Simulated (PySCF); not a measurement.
# [GeH3]− (SMILES [GeH3-]) at M06-2X/STO-3G

Aim: the vertical ionisation energy of [GeH3]− at M06-2X/STO-3G, from 2 runs. 

The results are computed with PySCF 2.14.0.

7 further runs of the same task are left out: 7 set aside as unsound or not needed.

**1. The structure to begin with**

[GeH3]− has 4 atoms, charge -1, and is taken as a singlet. As SMILES, `[GeH3-]`. Geometry: a GFN2-xTB relaxation, a rough one for these elements and not checked as a minimum.

Bond lengths: Ge1–H2 1.750 Å, Ge1–H3 1.752 Å, Ge1–H4 1.758 Å. Angles: H2–Ge1–H3 89.2°, H2–Ge1–H4 89.5°, H3–Ge1–H4 89.4°.

**2. A single-point energy at M06-2X/STO-3G**

input.py

```python
# [GeH3-]
from pyscf import gto, dft

molecule = gto.M(
    atom='''
Ge     0.886130    -0.519599    -1.024364
H      1.766970     0.291566     2.058365
H     -1.777968    -2.060916     0.193224
H     -0.875132     2.288950    -1.227245
''',
    unit='bohr',
    basis='sto-3g',
    charge=-1,
    max_memory=1860,
    verbose=3,
)

mf = dft.RKS(molecule, xc='m06-2x')
mf.grids.level = 5
mf.conv_tol = 1e-10
mf.kernel()
if not mf.converged:
    mf = mf.newton().run(mf.mo_coeff, mf.mo_occ)

etot = mf.e_tot
print(f'total energy: {etot:.8f} hartree')
```

Started as:

```sh
OMP_NUM_THREADS=1 python input.py
```

Output:

```text
converged SCF energy = -2054.58945626289
total energy: -2054.58945626 hartree
```

It took 2.5 s on 1 thread of Arm Neoverse V2, shared host; peak memory 0.2 GiB.

**3. Doublet neutral GeH3**

input.py

```python
from pyscf import gto, dft

system = gto.M(
    atom='''
Ge   0.468920  -0.274960  -0.542070
H    0.935040   0.154290   1.089240
H   -0.940860  -1.090590   0.102250
H   -0.463100   1.211260  -0.649430
''',
    basis='sto-3g',
    verbose=3,
    spin=1,
    charge=0,
    max_memory=1860,
)

ks = dft.UKS(system, xc='m06-2x')
ks.grids.level = 5
ks.conv_tol = 1e-10
ks.kernel()
if not ks.converged:
    ks = ks.newton().run(ks.mo_coeff, ks.mo_occ)

etot = ks.e_tot
print('E = %.10f Eh' % etot)
```

Started as:

```sh
OMP_NUM_THREADS=1 python input.py
```

Output:

```text
WARN: HOMO -0.424404250913252 >= LUMO -0.424404250913246

converged SCF energy = -2054.64285036092  <S^2> = 0.75073964  2S+1 = 2.0007395
E = -2054.6428503609 Eh
```

It took 6 s on 1 thread of Arm Neoverse V2, shared host; peak memory 0.21 GiB.

**4. Summary of results**

Level: M06-2X/STO-3G.

| quantity | value |
| --- | --- |
| singlet [GeH3]−: total energy | -2054.58946 Eh |
| singlet [GeH3]−: HOMO energy | 3.50 eV |
| singlet [GeH3]−: LUMO energy | 15.10 eV |
| singlet [GeH3]−: HOMO–LUMO gap (to an unbound level, set by the basis) | 11.61 eV |
| doublet neutral GeH3: total energy | -2054.64285 Eh |
| doublet neutral GeH3: dipole moment | 1.51 D |
| doublet neutral GeH3: HOMO energy (highest over α and β) | -6.29 eV |
| doublet neutral GeH3: LUMO energy (lowest over α and β) | -0.15 eV |
| doublet neutral GeH3: ⟨S²⟩ | 0.751 |
| vertical detachment energy (to the doublet neutral) | -1.453 eV |

**Reading.** The species is unbound against losing an electron at this level, by 1.45 eV (−140 kJ/mol); missing correlation or diffuse functions can give that sign where the real anion is bound. In a minimal basis such a difference can be off by several eV, whatever the method. Mulliken charges (singlet [GeH3]−) run from -0.28 on H4 to -0.18 on Ge1; they depend strongly on the basis. The HOMO (singlet [GeH3]−) lies at positive energy, 3.50 eV; only total energies tell whether the electron is bound.
